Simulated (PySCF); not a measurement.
# From one method to the next for ScO2⁻, part 2 of 2

PySCF 2.14.0; each run moves one setting of the base script, with the edits that it forces.

### 4 ROHF

Run 2 changes SCF type: RHF → ROHF.

The input, input.py:

```python
from pyscf import gto, scf, mcscf

mol = gto.M(
    atom='Sc 0.067 0.306 0; O -0.0941 -0.4301 1.6338; O -0.0941 -0.4301 -1.6338',
    basis='minao',
    charge=-1,
    spin=0,
    verbose=4,
)
mf = scf.ROHF(mol)
mf.level_shift = 0.3
mf.kernel()
mc = mcscf.CASCI(mf, 4, 6)
mc.kernel()
mc.analyze()
mf.dip_moment()
print('orbital energies (hartree):', mf.mo_energy[..., max(0, mol.nelec[1]-3):mol.nelec[0]+3].round(4))
```

The run is started by

```sh
python input.py
```

Standard output:

```text
[... 21 set-up lines left out, the same as in an earlier log ...]
******** <class 'pyscf.scf.rohf.ROHF'> ********
method = ROHF
[... 12 set-up lines left out, the same as in an earlier log ...]
num. doubly occ = 19  num. singly occ = 0
[... 1 set-up line left out, the same as in an earlier log ...]
init E= -908.908165598458
  HOMO = -0.548360374537765  LUMO = -0.274512289960645  gap/eV = 7.45179
cycle= 1 E= -908.798112039245  delta_E= 0.11  |g|= 0.759  |ddm|= 1.94
  HOMO = 0.237770236649349  LUMO = 0.49468643165528  gap/eV = 6.99105
cycle= 2 E= -909.160736721883  delta_E= -0.363  |g|= 0.383  |ddm|= 1.29
  HOMO = 0.0523173787297581  LUMO = 0.580215687141489  gap/eV = 14.36484
cycle= 3 E= -909.203290204369  delta_E= -0.0426  |g|= 0.165  |ddm|= 0.195
  HOMO = 0.0256260296081217  LUMO = 0.589611410747705  gap/eV = 15.34682
cycle= 4 E= -909.214168510199  delta_E= -0.0109  |g|= 0.0545  |ddm|= 0.139
  HOMO = 0.0268018570099561  LUMO = 0.589246995833941  gap/eV = 15.30491
cycle= 5 E= -909.216255291578  delta_E= -0.00209  |g|= 0.024  |ddm|= 0.0803
  HOMO = 0.0248972576066135  LUMO = 0.589927157423351  gap/eV = 15.37525
cycle= 6 E= -909.217019453717  delta_E= -0.000764  |g|= 0.013  |ddm|= 0.0537
  HOMO = 0.0240514764242125  LUMO = 0.589637255738592  gap/eV = 15.39037
cycle= 7 E= -909.217485587808  delta_E= -0.000466  |g|= 0.00831  |ddm|= 0.0492
  HOMO = 0.0238771591010974  LUMO = 0.589317229782919  gap/eV = 15.38641
cycle= 8 E= -909.217746410721  delta_E= -0.000261  |g|= 0.00556  |ddm|= 0.0417
  HOMO = 0.0236479804739155  LUMO = 0.589139142069592  gap/eV = 15.38780
cycle= 9 E= -909.217861151104  delta_E= -0.000115  |g|= 0.00407  |ddm|= 0.0292
  HOMO = 0.0232867703767118  LUMO = 0.58855789492475  gap/eV = 15.38181
cycle= 10 E= -909.217920884731  delta_E= -5.97e-05  |g|= 0.00309  |ddm|= 0.0217
  HOMO = 0.0231476461142482  LUMO = 0.588457937125981  gap/eV = 15.38288
cycle= 11 E= -909.217956503848  delta_E= -3.56e-05  |g|= 0.00237  |ddm|= 0.0179
  HOMO = 0.0228983474050193  LUMO = 0.58819073046022  gap/eV = 15.38239
cycle= 12 E= -909.217979858842  delta_E= -2.34e-05  |g|= 0.00206  |ddm|= 0.0179
  HOMO = 0.0228736611288382  LUMO = 0.588138512819064  gap/eV = 15.38164
cycle= 13 E= -909.21798930745  delta_E= -9.45e-06  |g|= 0.00153  |ddm|= 0.0105
  HOMO = 0.0226349431698771  LUMO = 0.588095698981161  gap/eV = 15.38697
cycle= 14 E= -909.217994639666  delta_E= -5.33e-06  |g|= 0.0012  |ddm|= 0.00769
  HOMO = 0.0224402515541531  LUMO = 0.58798320254794  gap/eV = 15.38921
cycle= 15 E= -909.217997190415  delta_E= -2.55e-06  |g|= 0.000858  |ddm|= 0.0051
  HOMO = 0.0223500954263203  LUMO = 0.587940317597528  gap/eV = 15.39049
cycle= 16 E= -909.217998319544  delta_E= -1.13e-06  |g|= 0.000571  |ddm|= 0.00328
  HOMO = 0.0223276865999499  LUMO = 0.587938753017981  gap/eV = 15.39106
cycle= 17 E= -909.21799868907  delta_E= -3.7e-07  |g|= 0.000319  |ddm|= 0.00179
  HOMO = 0.02231790669905  LUMO = 0.587942716831582  gap/eV = 15.39144
cycle= 18 E= -909.217998798533  delta_E= -1.09e-07  |g|= 0.000173  |ddm|= 0.000807
  HOMO = 0.0223149414007925  LUMO = 0.587943232856374  gap/eV = 15.39153
cycle= 19 E= -909.217998825981  delta_E= -2.74e-08  |g|= 9.04e-05  |ddm|= 0.000413
  HOMO = 0.0223156426128363  LUMO = 0.587943305916862  gap/eV = 15.39151
cycle= 20 E= -909.217998832857  delta_E= -6.88e-09  |g|= 4.95e-05  |ddm|= 0.000212
  HOMO = 0.0223178775137645  LUMO = 0.587944145677966  gap/eV = 15.39147
cycle= 21 E= -909.217998834912  delta_E= -2.05e-09  |g|= 2.43e-05  |ddm|= 0.000107
  HOMO = 0.0223183609279405  LUMO = 0.58794498748939  gap/eV = 15.39148
cycle= 22 E= -909.217998835517  delta_E= -6.05e-10  |g|= 8.69e-06  |ddm|= 5.71e-05
  HOMO = 0.0223203993529268  LUMO = 0.287945468432907  gap/eV = 7.22803
Extra cycle  E= -909.217998835573  delta_E= -5.65e-11  |g|= 8.29e-06  |ddm|= 1.87e-05
converged SCF energy = -909.217998835573

******** <class 'pyscf.mcscf.casci.CASCI'> ********
CAS (3e+3e, 4o), ncore = 16, nvir = 5
natorb = False
canonicalization = True
sorting_mo_energy = False
******** <class 'pyscf.fci.direct_spin1.FCISolver'> ********
max. cycles = 200
conv_tol = 1e-08
davidson only = False
linear dependence = 1e-12
level shift = 0.001
max iter space = 12
nroots = 1
pspace_size = 400
spin = None
Density matrix diagonal elements [1.99977222 1.99336537 1.85189635 0.15496606]
CASCI converged
CASCI E = -909.226358087910  E(CI) = -5.88326543635594  S^2 = 0.0000000
Natural occ [1.99977222 1.99336537 1.88307945 0.12378296]
Natural orbital (expansion on meta-Lowdin AOs) in CAS space
               #1        #2        #3        #4
0 Sc 1s          0.00000   0.00000  -0.00015  -0.00019
0 Sc 2s         -0.00000  -0.00000   0.00055   0.00072
0 Sc 3s          0.00000   0.00000  -0.00765   0.00038
0 Sc 4s         -0.00000  -0.00000   0.49995   0.76975
0 Sc 2px        -0.00011  -0.00000   0.00003  -0.00001
0 Sc 2py         0.00002  -0.00000   0.00013  -0.00003
0 Sc 2pz         0.00000   0.00002   0.00000   0.00000
0 Sc 3px        -0.01842  -0.00000   0.00464  -0.00570
0 Sc 3py         0.00403  -0.00000   0.02118  -0.02604
0 Sc 3pz         0.00000   0.04527   0.00000  -0.00000
0 Sc 3dxy       -0.29045  -0.00000   0.09336  -0.11340
0 Sc 3dyz        0.00000  -0.16391   0.00000  -0.00000
0 Sc 3dz^2       0.00000   0.00000  -0.19240  -0.24754
0 Sc 3dxz       -0.00000  -0.03587   0.00000  -0.00000
0 Sc 3dx2-y2    -0.13353   0.00000  -0.20308   0.24666
1 O 1s          -0.00000  -0.00001  -0.00011   0.00045
1 O 2s           0.00000  -0.01458  -0.09007  -0.10905
1 O 2px          0.65438  -0.14859  -0.04449   0.04210
1 O 2py         -0.14322  -0.67893  -0.20331   0.19236
1 O 2pz          0.00000   0.04075  -0.52901   0.29195
2 O 1s           0.00000   0.00001  -0.00011   0.00045
2 O 2s          -0.00000   0.01458  -0.09007  -0.10905
2 O 2px          0.65438   0.14859  -0.04449   0.04210
2 O 2py         -0.14322   0.67893  -0.20330   0.19236
2 O 2pz         -0.00000   0.04074   0.52901  -0.29195
<mo_coeff-mcscf|mo_coeff-hf>  1      1        1.00000000
<mo_coeff-mcscf|mo_coeff-hf>  2      2        0.63020753
<mo_coeff-mcscf|mo_coeff-hf>  2      3        0.77642671
<mo_coeff-mcscf|mo_coeff-hf>  3      2        0.77642671
<mo_coeff-mcscf|mo_coeff-hf>  3      3       -0.63020753
<mo_coeff-mcscf|mo_coeff-hf>  4      4        0.99999987
<mo_coeff-mcscf|mo_coeff-hf>  5      5        1.00000000
<mo_coeff-mcscf|mo_coeff-hf>  6      6        0.99999987
<mo_coeff-mcscf|mo_coeff-hf>  7      7        1.00000000
<mo_coeff-mcscf|mo_coeff-hf>  8      8        0.99997570
<mo_coeff-mcscf|mo_coeff-hf>  9      9        0.99974836
<mo_coeff-mcscf|mo_coeff-hf>  10     10       0.99989815
<mo_coeff-mcscf|mo_coeff-hf>  11     11       1.00000000
<mo_coeff-mcscf|mo_coeff-hf>  12     12       0.99989672
<mo_coeff-mcscf|mo_coeff-hf>  13     13       0.99972734
<mo_coeff-mcscf|mo_coeff-hf>  14     14       0.99997555
<mo_coeff-mcscf|mo_coeff-hf>  15     15       1.00000000
<mo_coeff-mcscf|mo_coeff-hf>  16     16       0.99996355
<mo_coeff-mcscf|mo_coeff-hf>  17     17       1.00000000
<mo_coeff-mcscf|mo_coeff-hf>  18     18       1.00000000
<mo_coeff-mcscf|mo_coeff-hf>  19     19       1.00000000
<mo_coeff-mcscf|mo_coeff-hf>  20     20       1.00000000
<mo_coeff-mcscf|mo_coeff-hf>  21     21       1.00000000
<mo_coeff-mcscf|mo_coeff-hf>  22     22       0.99993913
<mo_coeff-mcscf|mo_coeff-hf>  23     23       1.00000000
<mo_coeff-mcscf|mo_coeff-hf>  24     24       1.00000000
<mo_coeff-mcscf|mo_coeff-hf>  25     25       0.99993913
** Largest CI components **
  [alpha occ-orbitals] [beta occ-orbitals]            CI coefficient
  [0 1 2]              [0 1 2]                         0.947106942010
  [0 1 2]              [0 1 3]                         0.159704128119
  [0 1 3]              [0 1 2]                         0.159704128119
  [0 1 3]              [0 1 3]                        -0.220332511603
 ** Mulliken pop on meta-lowdin orthogonal AOs  **
 ** Mulliken pop  **
pop of  0 Sc 1s           2.00000
pop of  0 Sc 2s           2.00000
pop of  0 Sc 3s           1.99960
pop of  0 Sc 4s           0.70390
pop of  0 Sc 2px          2.00000
pop of  0 Sc 2py          2.00000
pop of  0 Sc 2pz          2.00000
pop of  0 Sc 3px          1.99927
pop of  0 Sc 3py          1.99753
pop of  0 Sc 3pz          1.99690
pop of  0 Sc 3dxy         0.18949
pop of  0 Sc 3dyz         0.62370
pop of  0 Sc 3dz^2        0.49911
pop of  0 Sc 3dxz         0.51052
pop of  0 Sc 3dx2-y2      0.13313
pop of  1 O 1s            2.00000
pop of  1 O 2s            1.85942
pop of  1 O 2px           1.64817
pop of  1 O 2py           1.70128
pop of  1 O 2pz           1.46456
pop of  2 O 1s            2.00000
pop of  2 O 2s            1.85942
pop of  2 O 2px           1.64817
pop of  2 O 2py           1.70128
pop of  2 O 2pz           1.46456
 ** Mulliken atomic charges  **
charge of    0Sc =      0.34684
charge of    1O =     -0.67342
charge of    2O =     -0.67342
Mulliken spin population analysis on meta-Lowdin AOs:
 ** Mulliken pop on meta-lowdin orthogonal AOs  **
 ** Mulliken pop  **
pop of  0 Sc 1s           0.00000
pop of  0 Sc 2s           0.00000
pop of  0 Sc 3s          -0.00000
pop of  0 Sc 4s           0.00000
pop of  0 Sc 2px          0.00000
pop of  0 Sc 2py          0.00000
pop of  0 Sc 2pz         -0.00000
pop of  0 Sc 3px          0.00000
pop of  0 Sc 3py         -0.00000
pop of  0 Sc 3pz         -0.00000
pop of  0 Sc 3dxy        -0.00000
pop of  0 Sc 3dyz        -0.00000
pop of  0 Sc 3dz^2        0.00000
pop of  0 Sc 3dxz        -0.00000
pop of  0 Sc 3dx2-y2     -0.00000
pop of  1 O 1s           -0.00000
pop of  1 O 2s            0.00000
pop of  1 O 2px          -0.00000
pop of  1 O 2py          -0.00000
pop of  1 O 2pz          -0.00000
pop of  2 O 1s           -0.00000
pop of  2 O 2s            0.00000
pop of  2 O 2px          -0.00000
pop of  2 O 2py          -0.00000
pop of  2 O 2pz          -0.00000
 ** Mulliken atomic charges  **
charge of    0Sc =     21.00000
charge of    1O =      8.00000
charge of    2O =      8.00000
spop of 0 Sc 1s         0.00000
spop of 0 Sc 2s         0.00000
spop of 0 Sc 3s        -0.00000
spop of 0 Sc 4s         0.00000
spop of 0 Sc 2px        0.00000
spop of 0 Sc 2py        0.00000
spop of 0 Sc 2pz       -0.00000
spop of 0 Sc 3px        0.00000
spop of 0 Sc 3py       -0.00000
spop of 0 Sc 3pz       -0.00000
spop of 0 Sc 3dxy      -0.00000
spop of 0 Sc 3dyz      -0.00000
spop of 0 Sc 3dz^2      0.00000
spop of 0 Sc 3dxz      -0.00000
spop of 0 Sc 3dx2-y2   -0.00000
spop of 1 O 1s         -0.00000
spop of 1 O 2s          0.00000
spop of 1 O 2px        -0.00000
spop of 1 O 2py        -0.00000
spop of 1 O 2pz        -0.00000
spop of 2 O 1s         -0.00000
spop of 2 O 2s          0.00000
spop of 2 O 2px        -0.00000
spop of 2 O 2py        -0.00000
spop of 2 O 2pz        -0.00000
Mulliken atomic spins:
spin of  0Sc =      0.00000
spin of  1O =     -0.00000
spin of  2O =     -0.00000

WARN: System has nonzero charge -1; the dipole moment is origin-dependent.
Location of origin: [0. 0. 0.]

Dipole moment(X, Y, Z, Debye):  1.34054,  6.12588, -0.00000
orbital energies (hartree): [-0.0009  0.0074  0.0223  0.2879  0.4863  0.4967]
```

It took 2.5 s on 1 thread, shared host.

Result: E(SCF) = -909.217999 Eh (no change), E(CAS) − E(SCF) = -0.00836 Eh.

Natural occupations of the active orbitals: 2.00, 1.99, 1.88, 0.12. 2 lie more than 0.1 from a whole number, so several configurations matter.

### 5 All runs together

This closing draws on all 2 parts.

| run | E(SCF) (hartree) | from base (eV) | cycles | gap (eV) | after the SCF |
| --- | --- | --- | --- | --- | --- |
| base | -909.217999 | 0 | 22 | 7.23 | CASCI correlation -0.227 eV |
| SCF alone | -909.217999 | 0.0000 | 22 | 7.23 | n/a |
| ROHF | -909.217999 | 0.0000 | 22 | n/a | CASCI correlation -0.227 eV |

Wall time on 1 thread, shared host, start-up included: base 2.6 s; SCF alone 2.2 s; ROHF 2.5 s.

What this shows: The highest filled level of this anion is positive: the basis lacks diffuse functions or the electron is not bound, so these numbers hang on the basis. No change of the SCF energy comes from ROHF.
